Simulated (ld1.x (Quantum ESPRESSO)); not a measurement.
# A TM potential for osmium, from input to tests, part 2 of 2

Task: generate the file, and judge it by its errors in other configurations, its logarithmic derivatives, its ghosts and its cutoff.

ld1.x (Quantum ESPRESSO) 7.5; PBEsol, scalar-relativistic. Step numbers count through all parts.

**3. Testing the new file in other configurations**

Input file Os.test.in:

```
 &input
   title='Os', zed=76., rel=1, dft='PBESOL', iswitch=2,
   config='[Xe] 4f14 5d6 6s2 6p0'
 /
 &test
   file_pseudo='Os.UPF', nconf=8,
   configts(1)='4f14 5s2 5p6 5d6 6s2 6p0',
   configts(2)='4f14 5s2 5p6 5d6 6s1 6p0',
   configts(3)='4f14 5s2 5p6 5d6 6s0 6p0',
   configts(4)='4f14 5s2 5p6 5d5 6s0 6p0',
   configts(5)='4f14 5s2 5p6 5d6 6s1.5 6p0',
   configts(6)='4f14 5s2 5p6 5d6 6s1 6p1',
   configts(7)='4f13 5s2 5p6 5d6 6s2 6p0',
   configts(8)='4f14 5s2 5p6 5d6 6s0 6p1'
 /
```

The run is started by

```console
$ ld1.x < Os.test.in > Os.test.out
```

Os.test.out, the pseudopotential blocks, each with the warnings that came before it:

```text
     Warning: convergence not achieved
     Warning: n=4, l=3 expected 0 nodes, found 1
     ---------------------- Testing the pseudopotential ----------------------

     Os
     scalar relativistic calculation

     atomic number is 76.00   valence charge is 30.00
     dft =PBESOL   lsd =0 sic =0 latt =0  beta=0.20 tr2=1.0E-14
     mesh =1275 r(mesh) =  98.91557 xmin = -7.00 dx = 0.01250

     n l     nl             e AE (Ry)        e PS (Ry)    De AE-PS (Ry)
     4 3     4F   1(14.00)       -3.82352       -3.82355        0.00003
     1 0     5S   1( 2.00)       -6.73233       -6.73234        0.00001
     2 1     5P   1( 6.00)       -3.73822       -3.73822       -0.00000
     3 2     5D   1( 6.00)       -0.46198       -0.46198        0.00000
     2 0     6S   1( 2.00)       -0.45476       -0.40796       -0.04680  !
     3 1     6P   1( 0.00)       -0.09062       -0.08162       -0.00900  !

     eps = 7.0E-12  iter =201

     Etot =  -34497.821361 Ry,  -17248.910680 Ha, -469366.770844 eV
     Etotps =  -871.001338 Ry,    -435.500669 Ha,  -11850.576919 eV

     Ekin =     898.817307 Ry,     449.408653 Ha,   12229.032447 eV
     Encl =   -1779.926432 Ry,    -889.963216 Ha,  -24217.132817 eV
     Ehrt =     797.766541 Ry,     398.883270 Ha,   10854.166737 eV
     Ecxc =     -63.227312 Ry,     -31.613656 Ha,    -860.251400 eV
     Epseu=    -724.431442 Ry,    -362.215721 Ha,   -9856.391885 eV

     ---------------------- End of pseudopotential test ----------------------

     Warning: convergence not achieved
     ---------------------- Testing the pseudopotential ----------------------

     Os
     scalar relativistic calculation

     atomic number is 76.00   valence charge is 30.00
     dft =PBESOL   lsd =0 sic =0 latt =0  beta=0.20 tr2=1.0E-14
     mesh =1275 r(mesh) =  98.91557 xmin = -7.00 dx = 0.01250

     n l     nl             e AE (Ry)        e PS (Ry)    De AE-PS (Ry)
     4 3     4F   1(14.00)       -4.41502       -4.38988       -0.02514  !
     1 0     5S   1( 2.00)       -7.32502       -7.30011       -0.02491  !
     2 1     5P   1( 6.00)       -4.33293       -4.30841       -0.02452  !
     3 2     5D   1( 6.00)       -1.04243       -1.02189       -0.02053  !
     2 0     6S   1( 1.00)       -0.96931       -0.89979       -0.06952  !
     3 1     6P   1( 0.00)       -0.51879       -0.49302       -0.02576  !

     eps = 9.7E-13  iter =201

     Etot =  -34497.114030 Ry,  -17248.557015 Ha, -469357.147125 eV
     Etotps =  -870.351755 Ry,    -435.175877 Ha,  -11841.738887 eV
     dEtot_ae =       0.707330 Ry
     dEtot_ps =       0.649583 Ry,   Delta E=       0.057747 Ry

     Ekin =     898.893532 Ry,     449.446766 Ha,   12230.069552 eV
     Encl =   -1763.022507 Ry,    -881.511253 Ha,  -23987.143198 eV
     Ehrt =     781.063508 Ry,     390.531754 Ha,   10626.910405 eV
     Ecxc =     -62.843059 Ry,     -31.421529 Ha,    -855.023370 eV
     Epseu=    -724.443230 Ry,    -362.221615 Ha,   -9856.552275 eV

     ---------------------- End of pseudopotential test ----------------------

     ---------------------- Testing the pseudopotential ----------------------

     Os
     scalar relativistic calculation

     atomic number is 76.00   valence charge is 30.00
     dft =PBESOL   lsd =0 sic =0 latt =0  beta=0.20 tr2=1.0E-14
     mesh =1275 r(mesh) =  98.91557 xmin = -7.00 dx = 0.01250

     n l     nl             e AE (Ry)        e PS (Ry)    De AE-PS (Ry)
     4 3     4F   1(14.00)       -5.08370       -5.02809       -0.05561  !
     1 0     5S   1( 2.00)       -7.99351       -7.93940       -0.05410  !
     2 1     5P   1( 6.00)       -5.00198       -4.94934       -0.05264  !
     3 2     5D   1( 6.00)       -1.68717       -1.64377       -0.04341  !
     2 0     6S   1( 0.00)       -1.52758       -1.43209       -0.09549  !
     3 1     6P   1( 0.00)       -1.00186       -0.95598       -0.04587  !

     eps = 3.4E-15  iter =107

     Etot =  -34495.868979 Ry,  -17247.934490 Ha, -469340.207344 eV
     Etotps =  -869.188438 Ry,    -434.594219 Ha,  -11825.911147 eV
     dEtot_ae =       1.952381 Ry
     dEtot_ps =       1.812901 Ry,   Delta E=       0.139480 Ry

     Ekin =     898.847563 Ry,     449.423782 Ha,   12229.444113 eV
     Encl =   -1743.983046 Ry,    -871.991523 Ha,  -23728.098137 eV
     Ehrt =     762.876550 Ry,     381.438275 Ha,   10379.464225 eV
     Ecxc =     -62.437355 Ry,     -31.218677 Ha,    -849.503489 eV
     Epseu=    -724.492150 Ry,    -362.246075 Ha,   -9857.217860 eV

     ---------------------- End of pseudopotential test ----------------------

     Warning: convergence not achieved
     ---------------------- Testing the pseudopotential ----------------------

     Os
     scalar relativistic calculation

     atomic number is 76.00   valence charge is 30.00
     dft =PBESOL   lsd =0 sic =0 latt =0  beta=0.20 tr2=1.0E-14
     mesh =1275 r(mesh) =  98.91557 xmin = -7.00 dx = 0.01250

     n l     nl             e AE (Ry)        e PS (Ry)    De AE-PS (Ry)
     4 3     4F   1(14.00)       -6.09290       -6.02345       -0.06946  !
     1 0     5S   1( 2.00)       -8.98740       -8.92488       -0.06253  !
     2 1     5P   1( 6.00)       -5.97622       -5.91664       -0.05958  !
     3 2     5D   1( 5.00)       -2.57362       -2.52357       -0.05004  !
     2 0     6S   1( 0.00)       -2.23323       -2.11156       -0.12167  !
     3 1     6P   1( 0.00)       -1.61084       -1.54611       -0.06473  !

     eps = 8.3E-13  iter =201

     Etot =  -34493.746456 Ry,  -17246.873228 Ha, -469311.328938 eV
     Etotps =  -867.112414 Ry,    -433.556207 Ha,  -11797.665404 eV
     dEtot_ae =       4.074905 Ry
     dEtot_ps =       3.888925 Ry,   Delta E=       0.185980 Ry

     Ekin =     897.192176 Ry,     448.596088 Ha,   12206.921421 eV
     Encl =   -1714.025870 Ry,    -857.012935 Ha,  -23320.509990 eV
     Ehrt =     736.053257 Ry,     368.026628 Ha,   10014.514731 eV
     Ecxc =     -61.554608 Ry,     -30.777304 Ha,    -837.493102 eV
     Epseu=    -724.777369 Ry,    -362.388684 Ha,   -9861.098464 eV

     ---------------------- End of pseudopotential test ----------------------

     Warning: convergence not achieved
     ---------------------- Testing the pseudopotential ----------------------

     Os
     scalar relativistic calculation

     atomic number is 76.00   valence charge is 30.00
     dft =PBESOL   lsd =0 sic =0 latt =0  beta=0.20 tr2=1.0E-14
     mesh =1275 r(mesh) =  98.91557 xmin = -7.00 dx = 0.01250

     n l     nl             e AE (Ry)        e PS (Ry)    De AE-PS (Ry)
     4 3     4F   1(14.00)       -4.10852       -4.09648       -0.01204  !
     1 0     5S   1( 2.00)       -7.01808       -7.00603       -0.01205  !
     2 1     5P   1( 6.00)       -4.02511       -4.01318       -0.01193  !
     3 2     5D   1( 6.00)       -0.74297       -0.73285       -0.01012  !
     2 0     6S   1( 1.50)       -0.70537       -0.64744       -0.05793  !
     3 1     6P   1( 0.00)       -0.29555       -0.27841       -0.01713  !

     eps = 8.6E-12  iter =201

     Etot =  -34497.532054 Ry,  -17248.766027 Ha, -469362.834633 eV
     Etotps =  -870.738096 Ry,    -435.369048 Ha,  -11846.995328 eV
     dEtot_ae =       0.289306 Ry
     dEtot_ps =       0.263242 Ry,   Delta E=       0.026064 Ry

     Ekin =     898.869746 Ry,     449.434873 Ha,   12229.745926 eV
     Encl =   -1771.778676 Ry,    -885.889338 Ha,  -24106.276943 eV
     Ehrt =     789.644330 Ry,     394.822165 Ha,   10743.658425 eV
     Ecxc =     -63.040468 Ry,     -31.520234 Ha,    -857.709259 eV
     Epseu=    -724.433029 Ry,    -362.216514 Ha,   -9856.413477 eV

     ---------------------- End of pseudopotential test ----------------------

     ---------------------- Testing the pseudopotential ----------------------

     Os
     scalar relativistic calculation

     atomic number is 76.00   valence charge is 30.00
     dft =PBESOL   lsd =0 sic =0 latt =0  beta=0.20 tr2=1.0E-14
     mesh =1275 r(mesh) =  98.91557 xmin = -7.00 dx = 0.01250

     n l     nl             e AE (Ry)        e PS (Ry)    De AE-PS (Ry)
     4 3     4F   1(14.00)       -3.95495       -3.94414       -0.01081  !
     1 0     5S   1( 2.00)       -6.86453       -6.85502       -0.00952  !
     2 1     5P   1( 6.00)       -3.87099       -3.86206       -0.00892  !
     3 2     5D   1( 6.00)       -0.58361       -0.57777       -0.00584  !
     2 0     6S   1( 1.00)       -0.54409       -0.49146       -0.05263  !
     3 1     6P   1( 1.00)       -0.15556       -0.14348       -0.01207  !

     eps = 6.7E-15  iter = 50

     Etot =  -34497.444989 Ry,  -17248.722495 Ha, -469361.650049 eV
     Etotps =  -870.664023 Ry,    -435.332012 Ha,  -11845.987513 eV
     dEtot_ae =       0.376371 Ry
     dEtot_ps =       0.337315 Ry,   Delta E=       0.039056 Ry

     Ekin =     898.972943 Ry,     449.486471 Ha,   12231.149984 eV
     Encl =   -1776.339235 Ry,    -888.169618 Ha,  -24168.326515 eV
     Ehrt =     794.195249 Ry,     397.097624 Ha,   10805.576833 eV
     Ecxc =     -63.094843 Ry,     -31.547422 Ha,    -858.449072 eV
     Epseu=    -724.398136 Ry,    -362.199068 Ha,   -9855.938742 eV

     ---------------------- End of pseudopotential test ----------------------

     Warning: convergence not achieved
     ---------------------- Testing the pseudopotential ----------------------

     Os
     scalar relativistic calculation

     atomic number is 76.00   valence charge is 30.00
     dft =PBESOL   lsd =0 sic =0 latt =0  beta=0.20 tr2=1.0E-14
     mesh =1275 r(mesh) =  98.91557 xmin = -7.00 dx = 0.01250

     n l     nl             e AE (Ry)        e PS (Ry)    De AE-PS (Ry)
     4 3     4F   1(13.00)       -5.41100       -5.48814        0.07715  !
     1 0     5S   1( 2.00)       -7.86458       -7.91376        0.04918  !
     2 1     5P   1( 6.00)       -4.77573       -4.81278        0.03706  !
     3 2     5D   1( 6.00)       -1.29741       -1.29329       -0.00412
     2 0     6S   1( 2.00)       -1.06585       -0.99226       -0.07359  !
     3 1     6P   1( 0.00)       -0.57203       -0.55005       -0.02198  !

     eps = 1.4E-12  iter =201

     Etot =  -34493.219750 Ry,  -17246.609875 Ha, -469304.162741 eV
     Etotps =  -866.364839 Ry,    -433.182420 Ha,  -11787.494133 eV
     dEtot_ae =       4.601611 Ry
     dEtot_ps =       4.636499 Ry,   Delta E=      -0.034889 Ry

     Ekin =     859.872389 Ry,     429.936194 Ha,   11699.159846 eV
     Encl =   -1738.079950 Ry,    -869.039975 Ha,  -23647.782420 eV
     Ehrt =     759.703672 Ry,     379.851836 Ha,   10336.295025 eV
     Ecxc =     -61.188348 Ry,     -30.594174 Ha,    -832.509884 eV
     Epseu=    -686.672602 Ry,    -343.336301 Ha,   -9342.656700 eV

     ---------------------- End of pseudopotential test ----------------------

     Warning: convergence not achieved
     ---------------------- Testing the pseudopotential ----------------------

     Os
     scalar relativistic calculation

     atomic number is 76.00   valence charge is 30.00
     dft =PBESOL   lsd =0 sic =0 latt =0  beta=0.20 tr2=1.0E-14
     mesh =1275 r(mesh) =  98.91557 xmin = -7.00 dx = 0.01250

     n l     nl             e AE (Ry)        e PS (Ry)    De AE-PS (Ry)
     4 3     4F   1(14.00)       -4.53274       -4.49471       -0.03803  !
     1 0     5S   1( 2.00)       -7.44302       -7.40743       -0.03558  !
     2 1     5P   1( 6.00)       -4.45056       -4.41628       -0.03428  !
     3 2     5D   1( 6.00)       -1.14708       -1.12011       -0.02697  !
     2 0     6S   1( 0.00)       -1.04423       -0.96891       -0.07532  !
     3 1     6P   1( 1.00)       -0.58084       -0.55166       -0.02918  !

     eps = 1.2E-11  iter =201

     Etot =  -34496.657122 Ry,  -17248.328561 Ha, -469350.930565 eV
     Etotps =  -869.939700 Ry,    -434.969850 Ha,  -11836.132587 eV
     dEtot_ae =       1.164239 Ry
     dEtot_ps =       1.061639 Ry,   Delta E=       0.102600 Ry

     Ekin =     899.032326 Ry,     449.516163 Ha,   12231.957935 eV
     Encl =   -1759.895254 Ry,    -879.947627 Ha,  -23944.594752 eV
     Ehrt =     778.040259 Ry,     389.020130 Ha,   10585.777006 eV
     Ecxc =     -62.723376 Ry,     -31.361688 Ha,    -853.395010 eV
     Epseu=    -724.393655 Ry,    -362.196827 Ha,   -9855.877766 eV

     ---------------------- End of pseudopotential test ----------------------
```

Excitation and ionisation energies from 4f14 5s2 5p6 5d6 6s2 6p0, with the error of the potential. A star marks tests that logged a warning.

```csv
valence configuration,charge,ΔE all-electron (eV),error AE − PS (meV)
4f14 5s2 5p6 5d6 6s1 6p0 *,+1,9.624,+786
4f14 5s2 5p6 5d6 6s0 6p0,+2,26.563,+1898
4f14 5s2 5p6 5d5 6s0 6p0 *,+3,55.442,+2530
4f14 5s2 5p6 5d6 6s1.5 6p0 *,+0.5,3.936,+355
4f14 5s2 5p6 5d6 6s1 6p1,0,5.121,+531
4f13 5s2 5p6 5d6 6s2 6p0 *,+1,62.608,-475
4f14 5s2 5p6 5d6 6s0 6p1 *,+1,15.840,+1396
```

**4. Scattering by logarithmic derivatives**

Taken from the files of the generation run. The phase is arctan(r·u′/u) with u = r·R, unwrapped, with energies in Ry. A pole is an energy at which the radial function vanishes at the test radius. The pseudo phase is shifted by a multiple of π to meet the all-electron one at the reference energy. Levels narrower than the energy grid can be missing from the poles. The last column is the largest difference on the grid between −1 and +1 Ry.

| channel | radius (bohr) | reference (Ry) | poles AE | poles PS | window around the reference with phases within 0.05 rad (Ry) | largest difference near zero (rad) |
| --- | --- | --- | --- | --- | --- | --- |
| s | 2.04 | -6.73 | -6.57 | -6.57 | below -1.2 | 0.478 |
| p | 2.04 | -3.74 | -3.30 | -3.30 | below 0.5 | 0.068 |
| d | 2.04 | -0.46 | 1.05 | 1.04 | the whole range | 0.001 |
| f | 2.04 | -3.82 | -3.82 | -3.82 | below 1.3 | 0.026 |

Phases (rad) along the scan:

```csv
E (Ry),s AE,s PS,d AE,d PS
-9.00,1.369,1.369,1.402,1.401
-8.52,1.355,1.355,1.396,1.396
-8.04,1.333,1.334,1.391,1.391
-7.56,1.288,1.290,1.384,1.384
-7.08,1.072,1.074,1.377,1.377
-6.60,-1.551,-1.550,1.369,1.369
-6.12,-1.702,-1.701,1.360,1.360
-5.64,-1.745,-1.743,1.349,1.349
-5.16,-1.771,-1.769,1.337,1.337
-4.68,-1.793,-1.790,1.322,1.321
-4.20,-1.815,-1.811,1.303,1.303
-3.72,-1.839,-1.833,1.280,1.279
-3.24,-1.866,-1.858,1.248,1.248
-2.76,-1.900,-1.888,1.204,1.203
-2.28,-1.942,-1.925,1.135,1.134
-1.80,-1.998,-1.972,1.012,1.012
-1.32,-2.078,-2.036,0.737,0.736
-0.84,-2.200,-2.126,-0.036,-0.036
-0.36,-2.402,-2.264,-0.977,-0.977
0.12,-2.755,-2.487,-1.337,-1.337
0.60,-3.298,-2.856,-1.489,-1.490
1.08,-3.815,-3.362,-1.575,-1.576
1.56,-4.136,-3.815,-1.635,-1.636
2.04,-4.320,-4.106,-1.683,-1.685
2.52,-4.433,-4.281,-1.726,-1.730
3.00,-4.508,-4.392,-1.771,-1.776
3.48,-4.562,-4.468,-1.821,-1.829
3.96,-4.603,-4.523,-1.884,-1.897
4.44,-4.636,-4.564,-1.968,-1.991
4.92,-4.662,-4.597,-2.096,-2.139
```

**5. Cutoff and ghost test in a Bessel basis**

This step uses the generator's waves and projectors in a separate script. Basis: spherical Bessel functions vanishing at 20 bohr, q² up to the cutoff; potential fixed at the reference.

All-electron valence levels (Ry): 5s -6.7323, 6s -0.4548, 5p -3.7382, 6p -0.0906, 4f -3.8235, 5d -0.4620. The lowest levels of each channel (Ry) by cutoff; the last column sums, over occupied levels, occupation times the distance from the level at 400 Ry. A positive value at high cutoff is not a bound level.

```csv
cutoff (Ry),s #1,s #2,p #1,p #2,f #1,d #1,Σ f·Δε (mRy)
8,-5.8766,-0.2408,-2.6824,-0.0402,0.1133,-0.0522,65924.8
25,-6.5521,-0.3684,-3.7363,-0.0815,0.1133,-0.4415,55658.9
50,-6.7119,-0.4037,-3.7381,-0.0816,0.1133,-0.4618,55136.0
100,-6.7316,-0.4078,-3.7382,-0.0816,0.1133,-0.4620,55087.2
180,-6.7323,-0.4079,-3.7382,-0.0816,-0.4858,-0.4620,46699.0
400,-6.7323,-0.4080,-3.7382,-0.0816,-3.8214,-0.4620,0.0
```

The sum stays within 10 mRy only somewhere over 300 Ry and within 1 mRy only somewhere over 300 Ry. The sum leaves out empty levels, which can need more. Ghost test: no level below the all-electron spectrum of its channel (s, p, f, d tested).

**6. Outcome**

What follows sums up all 2 parts.

```
                                                quantity                                                                    value
               cutoffs for 10 and 1 mRy, occupied levels                                              over 300 Ry and over 300 Ry
                                            bound ghosts                                                               none found
                       largest miss of a reference level                                                             637 meV (6s)
                            largest test error (AE − PS)  +2530 meV, for 4f14 5s2 5p6 5d5 6s0 6p0 (one of 6 tests with a warning)
largest phase difference near zero energy, channels read                                                                0.478 rad
```

**Reading.** Already in the reference configuration the 6s level is off by 637 meV; it has no partial wave or projector of its own. The worst unpolarised test, 4f14 5s2 5p6 5d5 6s0 6p0, is off by 2530 meV on 55.4 eV; by total energies transferability rates as poor. That test lies far up in energy; among those under 40 eV, nearer to bonding, the largest error is 1898 meV. It counts as very hard, with over 300 Ry needed at the looser tolerance. The slowest occupied level is 4f: taken alone it needs over 300 Ry to come within 1 mRy, against 100 Ry for 5s. It is free of bound ghosts as far as tested. Of the channels read, s scatters worst near zero energy, by up to 0.48 rad.

The calculation behind this needed 4.7 s on one thread of Arm Neoverse V1. The machine was shared, so the time is rough.
